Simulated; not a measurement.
**B2H7NSi: rigid torsion scan in Python**

A script is to give a rigid torsion scan; the system is B2H7NSi.

All numbers are computed with an electronic-structure code through its Python package. Level of theory: PBE0/cc-pVDZ.

## Step 1: The structure

Bond lengths: B1–B2 1.598 Å, B2–Si3 1.927 Å, Si3–N4 1.697 Å, B1–H5 1.236 Å, B1–H6 1.185 Å, B2–H7 1.195 Å, Si3–H8 1.514 Å, Si3–H9 1.536 Å, N4–H10 1.041 Å, N4–H11 1.112 Å. Angles (14 of 15 angles, heavy atoms first): B1–B2–Si3 118.9°, B2–Si3–N4 112.4°, B1–B2–H7 121.4°, Si3–B2–H7 119.7°, B2–B1–H5 120.0°, B2–B1–H6 124.8°, B2–Si3–H8 108.4°, B2–Si3–H9 108.8°, N4–Si3–H8 110.2°, N4–Si3–H9 109.9°, Si3–N4–H10 110.2°, Si3–N4–H11 108.5°, H5–B1–H6 115.1°, H8–Si3–H9 107.1°.

No structure file is read: the coordinates are typed or built in the script.

## Step 2: The script

torsion_b2h7nsi.py

```python
"""Rigid torsion scan of B2H7NSi."""

import dft as az
from ase import Atoms


def main() -> None:
    atoms = Atoms(["B", "B", "Si", "N", "H", "H", "H", "H", "H", "H", "H"], positions=[
        (-0.6093, 1.7965, -0.0399),
        (0.5169, 0.8119, -0.6011),
        (0.8081, -0.8719, 0.2893),
        (-0.5666, -1.8658, 0.2562),
        (-0.8473, 2.8601, -0.6221),
        (-1.309, 1.5649, 0.8883),
        (1.1953, 1.1123, -1.5384),
        (1.9728, -1.5699, -0.3795),
        (1.2193, -0.5972, 1.7432),
        (-0.909, -1.974, -0.7207),
        (-1.4058, -1.3238, 0.7452),
    ])

    # start the scan from a relaxed geometry
    first = (
        az.Crystal.molecule_from_ase(atoms).calculation()
        .basis(gaussian="cc-pVDZ")
        .functional("pbe0")
        .relax(force_tolerance=0.02, max_steps=80)
    )
    atoms.positions = first.run(threads=1, backend="cpu").report["positions_ang"]

    start = atoms.get_dihedral(3, 2, 1, 0)
    energies = {}
    for turn in range(0, 360, 30):
        turned = atoms.copy()
        turned.set_dihedral(3, 2, 1, 0, start + turn, indices=[0, 1, 4, 5, 6])
        model = az.Crystal.molecule_from_ase(turned).calculation().basis(gaussian="cc-pVDZ").functional("pbe0")
        energies[round((start + turn) % 360)] = model.run(threads=1, backend="cpu").report["free_energy_ev"]
    floor = min(energies.values())
    print("dihedral N3-Si2-B1-B0 (deg)   E - E(min) (eV)")
    for angle, e in sorted(energies.items()):
        print(f"{angle:8d} {(e - floor):14.3f}  " + "#" * int(30 * (e - floor) / max(max(energies.values()) - floor, 1e-9)))


if __name__ == "__main__":
    main()
```

## Step 3: The input behind the calls

The package turns the script's settings into the engine's input (first run):

```yaml
crystal:
  periodic: [false, false, false]
  atoms:
    - { symbol: B, position_ang: [-0.6093, 1.7965, -0.0399] }
    - { symbol: B, position_ang: [0.5169, 0.8119, -0.6011] }
    - { symbol: Si, position_ang: [0.8081, -0.8719, 0.2893] }
    - { symbol: "N", position_ang: [-0.5666, -1.8658, 0.2562] }
    - { symbol: H, position_ang: [-0.8473, 2.8601, -0.6221] }
    - { symbol: H, position_ang: [-1.309, 1.5649, 0.8883] }
    - { symbol: H, position_ang: [1.1953, 1.1123, -1.5384] }
    - { symbol: H, position_ang: [1.9728, -1.5699, -0.3795] }
    - { symbol: H, position_ang: [1.2193, -0.5972, 1.7432] }
    - { symbol: H, position_ang: [-0.909, -1.974, -0.7207] }
    - { symbol: H, position_ang: [-1.4058, -1.3238, 0.7452] }
basis:
  gaussian:
    orbitals: cc-pVDZ
hamiltonian:
  xc: pbe0
relax:
  f_tol: 0.02
  max_steps: 80
```

## Step 4: Launch

Launch:

```
$ python torsion_b2h7nsi.py
```

What it wrote:

```text
dihedral N3-Si2-B1-B0 (deg)   E - E(min) (eV)
      18          0.063  ###############
      48          0.120  ##############################
      78          0.113  ############################
     108          0.041  ##########
     138          0.000
     168          0.031  #######
     198          0.077  ###################
     228          0.097  ########################
     258          0.101  #########################
     288          0.089  ######################
     318          0.062  ###############
     348          0.039  #########
```

It took 2 min on 1 thread of Arm Neoverse V2, shared host; peak memory 0.26 GiB.

## Step 5: The relaxation of run 0, step by step

Step by step:

| step | E - E(step 1) (eV) | largest force component (eV/Å) |
| --- | --- | --- |
| 1 | 0.0000 | 4.4806 |
| 2 | -0.5615 | 1.8554 |
| 3 | -0.7021 | 0.4043 |
| 4 | -0.8457 | 0.5684 |
| 5 | -0.9863 | 0.5509 |
| 6 | -1.1896 | 0.5673 |
| 7 | -1.3343 | 0.6084 |
| 8 | -1.4192 | 0.3937 |
| 9 | -1.4560 | 0.1851 |
| 10 | -1.4521 | 0.3202 |
| 11 | -1.4698 | 0.0817 |
| 12 | -1.4785 | 0.1289 |
| 13 | -1.4849 | 0.2391 |
| 14 | -1.4897 | 0.2996 |
| 15 | -1.4921 | 0.3697 |
| 16 | -1.5051 | 0.1628 |
| 17 | -1.5119 | 0.1340 |
| 18 | -1.5144 | 0.1433 |
| 19 | -1.5168 | 0.0428 |
| 20 | -1.5182 | 0.0805 |
| 21 | -1.5183 | 0.0946 |
| 22 | -1.5194 | 0.0908 |
| 23 | -1.5199 | 0.0622 |
| 24 | -1.5196 | 0.0524 |
| 25 | -1.5202 | 0.0202 |
| 26 | -1.5204 | 0.0143 |
| 27 | -1.5205 | 0.0164 |

Step 1 is the start. Steps 10, 24 were tried and not accepted.

Before: Bond lengths: B1–B2 1.598 Å, B2–Si3 1.927 Å, Si3–N4 1.697 Å, B1–H5 1.236 Å, B1–H6 1.185 Å, B2–H7 1.195 Å, Si3–H8 1.514 Å, Si3–H9 1.536 Å, N4–H10 1.041 Å, N4–H11 1.112 Å. Angles (14 of 15 angles, heavy atoms first): B1–B2–Si3 118.9°, B2–Si3–N4 112.4°, B1–B2–H7 121.4°, Si3–B2–H7 119.7°, B2–B1–H5 120.0°, B2–B1–H6 124.8°, B2–Si3–H8 108.4°, B2–Si3–H9 108.8°, N4–Si3–H8 110.2°, N4–Si3–H9 109.9°, Si3–N4–H10 110.2°, Si3–N4–H11 108.5°, H5–B1–H6 115.1°, H8–Si3–H9 107.1°.

After: Bond lengths: B1–B2 1.617 Å, B2–Si3 2.042 Å, Si3–N4 1.764 Å, B1–H5 1.212 Å, B1–H6 1.214 Å, B2–H7 1.210 Å, Si3–H8 1.507 Å, Si3–H9 1.501 Å, N4–H10 1.018 Å, N4–H11 1.018 Å. Angles (14 of 15 angles, heavy atoms first): B1–B2–Si3 117.1°, B2–Si3–N4 115.4°, B1–B2–H7 128.4°, Si3–B2–H7 114.4°, B2–B1–H5 123.2°, B2–B1–H6 120.5°, B2–Si3–H8 104.5°, B2–Si3–H9 114.0°, N4–Si3–H8 109.6°, N4–Si3–H9 105.3°, Si3–N4–H10 115.9°, Si3–N4–H11 114.2°, H5–B1–H6 116.0°, H8–Si3–H9 108.0°.

Run 0 is this relaxation; the runs after it count from 1.

## Step 6: Run by run

The 12 runs, in the order started:

```csv
run,turn (°),energy from run 1 (eV),SCF cycles,CPU time (s)
1,0,0.0000,17,2
2,30,0.0307,17,2.1
3,60,0.0772,17,2
4,90,0.0968,15,1.9
5,120,0.1010,15,1.9
6,150,0.0894,15,1.9
7,180,0.0617,15,1.9
8,210,0.0395,15,1.9
9,240,0.0626,15,1.9
10,270,0.1198,15,1.9
11,300,0.1130,15,1.9
12,330,0.0412,15,1.9
```

## Step 7: Outcome

| quantity | value |
| --- | --- |
| runs compared | 12 |
| range of energy | 0.120 eV |
| lowest point, turn (°) | 0 |

In words: The lowest point is at 138° and the highest at 48°, 0.120 eV (11.6 kJ/mol) above it, with the rest of the molecule held. Run 0: The relaxation took 24 moves; the largest shift is 1.626 Å, of atom 5 (H). So large a move can change the bonding: the results belong to the relaxed structure. The scan is rigid and the energies are electronic, in a modest basis. With rigid groups the curve can differ much from the relaxed path, the start wasn't checked as a minimum of this torsion, and equivalent turns needn't return to the same energy.
